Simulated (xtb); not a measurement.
**Si3H7SF (SMILES F[SiH]([SiH3])[SiH2]S) at GFN1-xTB**

Aim: the vertical singlet–triplet gap of Si3H7SF at GFN1-xTB, from 2 runs. 

The calculation is run with xtb 6.7.1.

9 further runs of the same task are left out: 9 set aside as unsound or not needed.

## 1. The molecule

Si3H7SF has 12 atoms, charge 0, and is taken as a singlet. SMILES: `F[SiH]([SiH3])[SiH2]S`. Geometry: relaxed at GFN2-xTB. This is one conformer, not always the lowest.

Bond lengths: F1–Si2 1.631 Å, Si2–Si3 2.322 Å, Si2–Si4 2.309 Å, Si4–S5 2.166 Å, Si2–H6 1.469 Å, Si3–H7 1.465 Å, Si3–H8 1.467 Å, Si3–H9 1.464 Å, Si4–H10 1.467 Å, Si4–H11 1.466 Å, S5–H12 1.320 Å. Some angles: F1–Si2–Si3 107.9°, F1–Si2–Si4 101.6°, Si3–Si2–Si4 120.2°, Si2–Si4–S5 104.9°, F1–Si2–H6 99.7°, Si3–Si2–H6 113.9°, Si4–Si2–H6 110.6°, Si2–Si3–H7 112.9°, Si2–Si3–H8 110.9°, Si2–Si3–H9 110.2°.

## 2. Energy and forces at GFN1-xTB

File coord:

```
$coord angs
    -1.2959000     1.7538100     1.1199400  F
    -0.4455700     0.3742500     0.9350100  Si
     1.8115600     0.9055000     1.0470900  Si
    -1.3446200    -0.4678100    -1.0183500  Si
    -0.1275500    -2.1962600    -1.4921300  S
    -0.9379900    -0.3776300     2.0969900  H
     2.1000400     1.9665600     2.0158300  H
     2.3061200     1.3636500    -0.2557800  H
     2.5902600    -0.2732300     1.4308500  H
    -1.2301800     0.3917500    -2.2011300  H
    -2.7227700    -0.9681500    -1.0307300  H
    -0.7034000    -2.4724400    -2.6475900  H
$end
```

Run with:

```console
$ xtb coord --grad -c 0 -u 0 --gfn 1 | tee run.log
```

Log:

```text
* xtb version 6.7.1
[...]
          :  # basis functions                  58          :
[...]
          :  # electrons                        32          :
[...]
          :  Hamiltonian                  GFN1-xTB          :
[...]
          :  net charge                          0          :
          :  unpaired electrons                  0          :
[...]
   *** convergence criteria satisfied after 11 iterations ***
[...]
         ::                     SUMMARY                     ::
         :::::::::::::::::::::::::::::::::::::::::::::::::::::
         :: total energy             -18.287922681434 Eh    ::
         :: gradient norm              0.049248128559 Eh/a0 ::
         :: HOMO-LUMO gap              3.321773610307 eV    ::
         ::.................................................::
         :: SCC energy               -18.385386230878 Eh    ::
         :: -> electrostatic           0.024843126853 Eh    ::
         :: repulsion energy           0.102796037422 Eh    ::
         :: dispersion energy         -0.005332487978 Eh    ::
         :: halogen bond corr.         0.000000000000 Eh    ::
         :: add. restraining           0.000000000000 Eh    ::
         :: total charge              -0.000000000000 e     ::
         :::::::::::::::::::::::::::::::::::::::::::::::::::::
[...]
        16        2.0000           -0.4006753             -10.9029 (HOMO)
        17                         -0.2786024              -7.5812 (LUMO)
[...]
     #   Z sym  total        # sym  WBO       # sym  WBO       # sym  WBO
 ---------------------------------------------------------------------------
     1   9 F    1.303 --     2 Si   1.241
     2  14 Si   4.316 --     1 F    1.241     3 Si   0.979     4 Si   0.950
                             6 H    0.882
     3  14 Si   3.900 --     2 Si   0.979     9 H    0.918     8 H    0.914
                             7 H    0.911
     4  14 Si   4.336 --     5 S    1.341     2 Si   0.950    10 H    0.910
                            11 H    0.908
     5  16 S    2.333 --     4 Si   1.341    12 H    0.917
     6   1 H    0.992 --     2 Si   0.882
     7   1 H    0.989 --     3 Si   0.911
     8   1 H    0.988 --     3 Si   0.914
     9   1 H    0.988 --     3 Si   0.918
    10   1 H    0.991 --     4 Si   0.910
[...]
          | TOTAL ENERGY              -18.287922681434 Eh   |
          | GRADIENT NORM               0.049248128559 Eh/α |
          | HOMO-LUMO GAP               3.321773610307 eV   |
           -------------------------------------------------
[...]
```

Standard error:

```text
normal termination of xtb
```

Run time: 0.033 s. Hardware: 1 thread of Intel Xeon 6975P-C (Granite Rapids), shared host.

## 3. The triplet at the same level

File xtb.inp:

```
$chrg 0
$spin 2
$end
```

File start.xyz:

```xyz
12

F     -1.29590     1.75381     1.11994
Si    -0.44557     0.37425     0.93501
Si     1.81156     0.90550     1.04709
Si    -1.34462    -0.46781    -1.01835
S     -0.12755    -2.19626    -1.49213
H     -0.93799    -0.37763     2.09699
H      2.10004     1.96656     2.01583
H      2.30612     1.36365    -0.25578
H      2.59026    -0.27323     1.43085
H     -1.23018     0.39175    -2.20113
H     -2.72277    -0.96815    -1.03073
H     -0.70340    -2.47244    -2.64759
```

Run with:

```console
$ xtb start.xyz -I xtb.inp --json --grad --gfn 1 | tee out.txt
```

Log:

```text
* xtb version 6.7.1
[...]
          :  # basis functions                  58          :
[...]
          :  # electrons                        32          :
[...]
          :  Hamiltonian                  GFN1-xTB          :
[...]
          :  net charge                          0          :
          :  unpaired electrons                  2          :
[...]
   *** convergence criteria satisfied after 11 iterations ***
[...]
         ::                     SUMMARY                     ::
         :::::::::::::::::::::::::::::::::::::::::::::::::::::
         :: total energy             -18.163073570238 Eh    ::
         :: gradient norm              0.038260025020 Eh/a0 ::
         :: HOMO-LUMO gap              0.563935200009 eV    ::
         ::.................................................::
         :: SCC energy               -18.260537119683 Eh    ::
         :: -> electrostatic           0.022124059177 Eh    ::
         :: repulsion energy           0.102796037422 Eh    ::
         :: dispersion energy         -0.005332487978 Eh    ::
         :: halogen bond corr.         0.000000000000 Eh    ::
         :: add. restraining           0.000000000000 Eh    ::
         :: total charge               0.000000000701 e     ::
         :::::::::::::::::::::::::::::::::::::::::::::::::::::
[...]
        17        1.0000           -0.2622734              -7.1368 (HOMO)
        18        0.0000           -0.2415492              -6.5729 (LUMO)
[...]
     #   Z sym  total        # sym  WBO       # sym  WBO       # sym  WBO
 ---------------------------------------------------------------------------
     1   9 F    1.283 --     2 Si   1.197
     2  14 Si   4.291 --     1 F    1.197     3 Si   1.022     4 Si   0.942
                             6 H    0.886
     3  14 Si   4.063 --     2 Si   1.022     8 H    0.905     7 H    0.901
                             9 H    0.899     4 Si   0.218
     4  14 Si   4.404 --     5 S    1.288     2 Si   0.942    10 H    0.898
                            11 H    0.896     3 Si   0.218
     5  16 S    2.327 --     4 Si   1.288    12 H    0.911
     6   1 H    0.991 --     2 Si   0.886
     7   1 H    0.986 --     3 Si   0.901
     8   1 H    0.988 --     3 Si   0.905
     9   1 H    0.988 --     3 Si   0.899
    10   1 H    0.990 --     4 Si   0.898
[...]
          | TOTAL ENERGY              -18.163073570238 Eh   |
          | GRADIENT NORM               0.038260025020 Eh/α |
          | HOMO-LUMO GAP               0.563935200009 eV   |
           -------------------------------------------------
[...]
```

Standard error:

```text
normal termination of xtb
```

Run time: 0.041 s. Hardware: 1 thread of Intel Xeon 6975P-C (Granite Rapids), shared host.

## 4. What came out

At GFN1-xTB:

| quantity | value |
| --- | --- |
| singlet: total energy | -18.28792 Eh |
| singlet: dipole moment | 0.97 D |
| singlet: HOMO energy | -10.90 eV |
| singlet: LUMO energy | -7.58 eV |
| singlet: HOMO–LUMO gap | 3.32 eV |
| singlet: dispersion energy | -14.00 kJ/mol |
| singlet: largest force on an atom | 1.936 eV/Å |
| triplet: total energy | -18.16307 Eh |
| triplet: dipole moment | 0.86 D |
| triplet: HOMO energy (partly filled) | -7.14 eV |
| triplet: LUMO energy | -6.57 eV |
| triplet: dispersion energy | -14.00 kJ/mol |
| triplet: largest force on an atom | 1.522 eV/Å |
| vertical energy of the triplet above the singlet | 3.397 eV |

What this shows: The method runs without spin polarisation, so open shells lack the exchange term that lowers high spin: such gaps come out too high and can have the wrong sign. The largest force (singlet) is 1.94 eV/Å: the shape isn't a stationary point for this species at this level. At this shape the triplet lies 3.40 eV (78 kcal/mol) above the singlet. Mulliken charges (singlet) run from -0.25 on F1 to +0.29 on Si2. Mulliken charges (triplet) run from -0.26 on F1 to +0.29 on Si2.
